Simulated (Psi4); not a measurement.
**PbO (SMILES [O][Pb]): levels of theory compared**

We compute a comparison of 4 runs (HF/def2-TZVP, SVWN5/def2-TZVP, REMP2/def2-SVP, CCSD(T)/def2-SVP) of PbO. 

The results are computed with Psi4 1.11.

3 further runs of the same task are left out: 2 that didn't finish, 1 set aside as unsound or not needed.

### Step 1. The structure to begin with

PbO: 2 atoms, total charge 0, spin state singlet. SMILES: `[O][Pb]`. Geometry: the measured bond length.

Bond lengths: O1–Pb2 1.922 Å.

### Step 2. A single-point energy at HF/def2-TZVP (core potential) (run 1)

Contents of calc.in:

```
memory 1.6 GB

molecule {
  0 1
  O
  Pb 1 1.921813
  symmetry c1
}

set {
  basis def2-TZVP
  reference rhf
  puream true
  e_convergence 1e-09
  d_convergence 1e-08
  scf_type pk
}

energy_value, wavefunction = energy("scf", return_wfn=True)
```

Started as:

```console
$ psi4 calc.in calc.out -n 1
```

calc.out:

```text
[...]
    !!!  WARNING: ECP capability is in beta. Please check occupations closely.  !!!
[...]
  Running in c1 symmetry.
[...]
  Nuclear repulsion =   48.462149583710804
[...]
  Multiplicity = 1
[...]
  Nalpha       = 15
  Nbeta        = 15
[...]
    Number of basis functions: 81
[...]
 WARNING: Atomic UHF is not converging! Try casting from a smaller basis or call Rob at CCMST.
   -------------------------
[...]
   @RHF iter   1:  -266.33862027422634   -1.72083e+00   1.04314e-02 DIIS/ADIIS
[...]
   @RHF iter  15:  -266.68062428254569   -4.71800e-12   3.81793e-09 DIIS
[...]
    Orbital Energies [Eh]
    ---------------------
    Doubly Occupied:
       1A    -20.484040     2A     -6.198076     3A     -3.886552
       4A     -3.886552     5A     -3.871873     6A     -1.203620
       7A     -1.110890     8A     -1.110890     9A     -1.097169
      10A     -1.097169    11A     -1.040769    12A     -0.591899
      13A     -0.379396    14A     -0.379396    15A     -0.366094
[...]
  @RHF Final Energy:  -266.68062428254569
   => Energetics <=
    Nuclear Repulsion Energy =             48.4621495837108043
    One-Electron Energy =                -536.8767773962067622
    Two-Electron Energy =                 221.7340035299502858
    Total Energy =                       -266.6806242825456366
[...]
 Multipole Moments:
 ------------------------------------------------------------------------------------
     Multipole            Electronic (a.u.)      Nuclear  (a.u.)        Total (a.u.)
 ------------------------------------------------------------------------------------
 L = 1.  Multiply by 2.5417464519 to convert [e a0] to [Debye]
 Dipole X            :          0.0000000            0.0000000            0.0000000
 Dipole Y            :          0.0000000            0.0000000            0.0000000
 Dipole Z            :         23.6087336          -21.2728729            2.3358607
 Magnitude           :                                                    2.3358607
[...]
```

Run time: 3.6 s. Hardware: 1 thread of Intel Xeon Platinum 8488C (Sapphire Rapids), shared host; peak memory 0.28 GiB.

### Step 3. Energy and forces at SVWN5/def2-TZVP (core potential) (run 2)

Contents of opb.py:

```python
import psi4

psi4.set_memory(1600000000)
psi4.set_num_threads(1)
psi4.set_output_file('psi4.out', False)

molecule = psi4.geometry("""
0 1
O      0.000000     0.000000     0.000000
Pb     0.000000     0.000000     1.921813
symmetry c1
""")

options = {'basis': 'def2-TZVP', 'reference': 'rks', 'puream': True, 'e_convergence': 1e-09, 'd_convergence': 1e-08, 'scf_type': 'pk', 'dft_radial_points': 99, 'dft_spherical_points': 590}
psi4.set_options(options)

e_tot, wfn = psi4.gradient('scf', dft_functional={"name": "SVWN5", "x_functionals": {"LDA_X": {}}, "c_functionals": {"LDA_C_VWN": {}}}, molecule=molecule, return_wfn=True)
psi4.oeprop(wfn, 'QUADRUPOLE', 'WIBERG_LOWDIN_INDICES', 'MULLIKEN_CHARGES')
print('gradient / Eh bohr^-1')
print(e_tot.np.round(6))
print(f'energy = {wfn.energy():.10f} Eh')
```

Started as:

```console
$ python opb.py
```

psi4.out:

```text
[...]
    !!!  WARNING: ECP capability is in beta. Please check occupations closely.  !!!
[...]
  Running in c1 symmetry.
[...]
  Nuclear repulsion =   48.462149583710804
[...]
  Multiplicity = 1
[...]
  Nalpha       = 15
  Nbeta        = 15
[...]
    Number of basis functions: 81
[...]
 WARNING: Atomic UHF is not converging! Try casting from a smaller basis or call Rob at CCMST.
   -------------------------
[...]
   @RKS iter   1:  -266.81321969873653   -9.39922e-01   1.37060e-02 ADIIS/DIIS
[...]
   @RKS iter  14:  -267.33793855426410   -5.11591e-13   2.22372e-10 DIIS
[...]
    Orbital Energies [Eh]
    ---------------------
    Doubly Occupied:
       1A    -18.574728     2A     -5.320249     3A     -3.195925
       4A     -3.195925     5A     -3.183713     6A     -0.845683
       7A     -0.791560     8A     -0.791560     9A     -0.781529
      10A     -0.781529    11A     -0.715923    12A     -0.445781
      13A     -0.238051    14A     -0.238051    15A     -0.234109
[...]
  @RKS Final Energy:  -267.33793855426410
   => Energetics <=
    Nuclear Repulsion Energy =             48.4621495837108043
    One-Electron Energy =                -536.6713676348092577
    Two-Electron Energy =                 244.6180741719077787
    DFT Exchange-Correlation Energy =     -23.7467946750734562
    Empirical Dispersion Energy =           0.0000000000000000
    VV10 Nonlocal Energy =                  0.0000000000000000
    Total Energy =                       -267.3379385542640989
[...]
  -Total Gradient:
     Atom            X                  Y                   Z
    ------   -----------------  -----------------  -----------------
       1       -0.000000000113     0.000000000000    -0.004585809975
       2        0.000000000113    -0.000000000000     0.004591675366
[...]
 Multipole Moments:
 ------------------------------------------------------------------------------------
     Multipole            Electronic (a.u.)      Nuclear  (a.u.)        Total (a.u.)
 ------------------------------------------------------------------------------------
 L = 1.  Multiply by 2.5417464519 to convert [e a0] to [Debye]
 Dipole X            :          0.0000000            0.0000000            0.0000000
 Dipole Y            :         -0.0000000            0.0000000           -0.0000000
 Dipole Z            :         22.9471479          -21.2728729            1.6742750
 Magnitude           :                                                    1.6742750
 L = 2.  Multiply by 1.3450342976 to convert [e a0^2] to [Debye ang]
 Quadrupole XX       :        -22.5903672            0.0000000          -22.5903672
 Quadrupole XY       :          0.0000000            0.0000000            0.0000000
[...]
  Mulliken Charges: (a.u.)
   Center  Symbol    Alpha    Beta     Spin     Total
       1     O     4.28620  4.28620  0.00000 -0.57240
       2    PB    10.71380 10.71380  0.00000  0.57240
   Total alpha = 15.00000, Total beta = 15.00000, Total charge = -0.00000
  Wiberg Bond Indices using Orthogonal Lowdin Orbitals:
[...]
```

Standard output:

```text
gradient / Eh bohr^-1
[[-0.        0.       -0.004586]
 [ 0.       -0.        0.004592]]
energy = -267.3379385543 Eh
```

Wall time 8.7 s (1 thread of Intel Xeon Platinum 8488C (Sapphire Rapids), shared host); peak memory 0.35 GiB.

Run 3 isn't shown in full; the table further down has it.

### Step 4. The energy at CCSD(T)/def2-SVP (core potential) (run 4)

Contents of opb.xyz:

```xyz
2
OPb
O      0.000000     0.000000     0.000000
Pb     0.000000     0.000000     1.921813
```

Contents of run.py:

```python
import psi4

psi4.set_memory('1600 MB')
psi4.set_num_threads(1)
psi4.set_output_file('run.log', False)

with open('opb.xyz') as f:
    atoms = ''.join(f.readlines()[2:])
geom = psi4.geometry('0 1\n' + atoms + '')

psi4.set_options({
    'basis': 'def2-SVP',
    'scf_type': 'pk',
    'num_frozen_docc': 5,
    'd_convergence': 1e-07,
    'maxiter': 60,
})

result = psi4.energy("ccsd(t)")
print(f'total energy {result:.8f} hartree = {result * 27.211386:.5f} eV')
for k, v in sorted(psi4.core.scalar_variables().items()):
    print(f'{k:45s} {v:18.10f}')
```

Started as:

```console
$ python run.py
```

run.log:

```text
[...]
    !!!  WARNING: ECP capability is in beta. Please check occupations closely.  !!!
[...]
  Running in c2v symmetry.
[...]
  Nuclear repulsion =   48.462149583710804
[...]
  Multiplicity = 1
[...]
  Nalpha       = 15
  Nbeta        = 15
[...]
    Number of basis functions: 40
[...]
   @RHF iter   1:  -266.25866521522227   -1.91312e+00   3.22922e-02 ADIIS/DIIS
[...]
   @RHF iter  13:  -266.56678394935557   -7.32143e-11   1.70206e-08 DIIS
[...]
    Orbital Energies [Eh]
    ---------------------
    Doubly Occupied:
       1A1   -20.480333     2A1    -6.198721     1B1    -3.886388
       1B2    -3.886388     3A1    -3.874453     4A1    -1.190854
       1A2    -1.110032     5A1    -1.110032     2B1    -1.098816
       2B2    -1.098816     6A1    -1.034354     7A1    -0.589658
       3B1    -0.374787     3B2    -0.374787     8A1    -0.362511
[...]
  @RHF Final Energy:  -266.56678394935557
   => Energetics <=
    Nuclear Repulsion Energy =             48.4621495837108043
    One-Electron Energy =                -536.7160096606935440
    Two-Electron Energy =                 221.6870761276271935
    Total Energy =                       -266.5667839493555675
[...]
 Multipole Moments:
 ------------------------------------------------------------------------------------
     Multipole            Electronic (a.u.)      Nuclear  (a.u.)        Total (a.u.)
 ------------------------------------------------------------------------------------
 L = 1.  Multiply by 2.5417464519 to convert [e a0] to [Debye]
 Dipole X            :          0.0000000            0.0000000            0.0000000
 Dipole Y            :          0.0000000            0.0000000            0.0000000
 Dipole Z            :         23.4900232          -21.2728729            2.2171503
 Magnitude           :                                                    2.2171503
[...]
      * MP2 total energy                      = -266.885911338099049
[...]
      * CCSD total energy                     = -266.872623559870192
[...]
      * CCSD(T) total energy                  = -266.893427396724576
```

Standard output:

```text
total energy -266.89342740 hartree = -7262.54007 eV
(T) CORRECTION ENERGY                              -0.0208038369
CC D1 DIAGNOSTIC                                    0.1233359915
CC D2 DIAGNOSTIC                                    0.1875147147
CC NEW D1 DIAGNOSTIC                                0.1233359915
CC T1 DIAGNOSTIC                                    0.0402134910
CCSD CORRELATION ENERGY                            -0.3058396105
CCSD DOUBLES ENERGY                                -0.3058396105
CCSD ITERATIONS                                    16.0000000000
CCSD OPPOSITE-SPIN CORRELATION ENERGY              -0.2341956650
CCSD SAME-SPIN CORRELATION ENERGY                  -0.0716439455
CCSD SINGLES ENERGY                                 0.0000000000
CCSD TOTAL ENERGY                                -266.8726235599
CCSD(T) CORRELATION ENERGY                         -0.3266434474
CCSD(T) TOTAL ENERGY                             -266.8934273967
CURRENT CORRELATION ENERGY                         -0.3266434474
CURRENT ENERGY                                   -266.8934273967
CURRENT REFERENCE ENERGY                         -266.5667839494
DD SOLVATION ENERGY                                 0.0000000000
HF KINETIC ENERGY                                 137.2132723621
HF POTENTIAL ENERGY                              -403.7800563115
HF TOTAL ENERGY                                  -266.5667839494
HF VIRIAL RATIO                                     2.9427186551
MP2 CORRELATION ENERGY                             -0.3191273887
MP2 DOUBLES ENERGY                                 -0.3191273887
MP2 OPPOSITE-SPIN CORRELATION ENERGY               -0.2273459842
MP2 SAME-SPIN CORRELATION ENERGY                   -0.0917814046
MP2 SINGLES ENERGY                                 -0.0000000000
MP2 TOTAL ENERGY                                 -266.8859113381
NUCLEAR REPULSION ENERGY                           48.4621495837
ONE-ELECTRON ENERGY                              -536.7160096607
PCM POLARIZATION ENERGY                             0.0000000000
PE ENERGY                                           0.0000000000
SCF ITERATION ENERGY                             -266.5667839494
SCF ITERATIONS                                     13.0000000000
SCF TOTAL ENERGY                                 -266.5667839494
TWO-ELECTRON ENERGY                               221.6870761276
```

Run time: 5.4 s. Hardware: 1 thread of Intel Xeon Platinum 8488C (Sapphire Rapids), shared host; peak memory 0.19 GiB.

### Step 5. The series

| run | level | task | integration grid | energy (Eh) | HOMO energy (eV) | LUMO energy (eV) | HOMO–LUMO gap (eV) | wall time |
| --- | --- | --- | --- | --- | --- | --- | --- | --- |
| 1 | HF/def2-TZVP (core potential) | energy | – | -266.680624 | -9.96 | 0.24 | 10.21 | 3.6 s |
| 2 | SVWN5/def2-TZVP (core potential) | gradient | 99 radial × 590 angular | -267.337939 | -6.37 | -3.15 | 3.22 | 8.7 s |
| 3 | REMP2/def2-SVP (core potential) | energy | – | -266.868421 | -9.86 | 0.56 | 10.42 | 3.3 s |
| 4 | CCSD(T)/def2-SVP (core potential) | energy | – | -266.893427 | -9.86 | 0.56 | 10.42 | 5.4 s |

### Step 6. Outcome

| quantity | value |
| --- | --- |
| run 4: total energy | -266.89343 Eh |
| run 4: HOMO energy (Hartree–Fock orbitals) | -9.86 eV |
| run 4: LUMO energy (Hartree–Fock orbitals) | 0.56 eV |
| run 4: HOMO–LUMO gap (Hartree–Fock orbitals) | 10.42 eV |
| run 4: correlation energy (5 core orbitals frozen) | -326.6 mEh |
| run 4: (T) correction | -20.80 mEh |
| run 4: T1 diagnostic | 0.040 |

What this shows: In run 4 the T1 diagnostic is large, so a single reference may not serve. All runs together took 21 s, the longest 8.7 s.
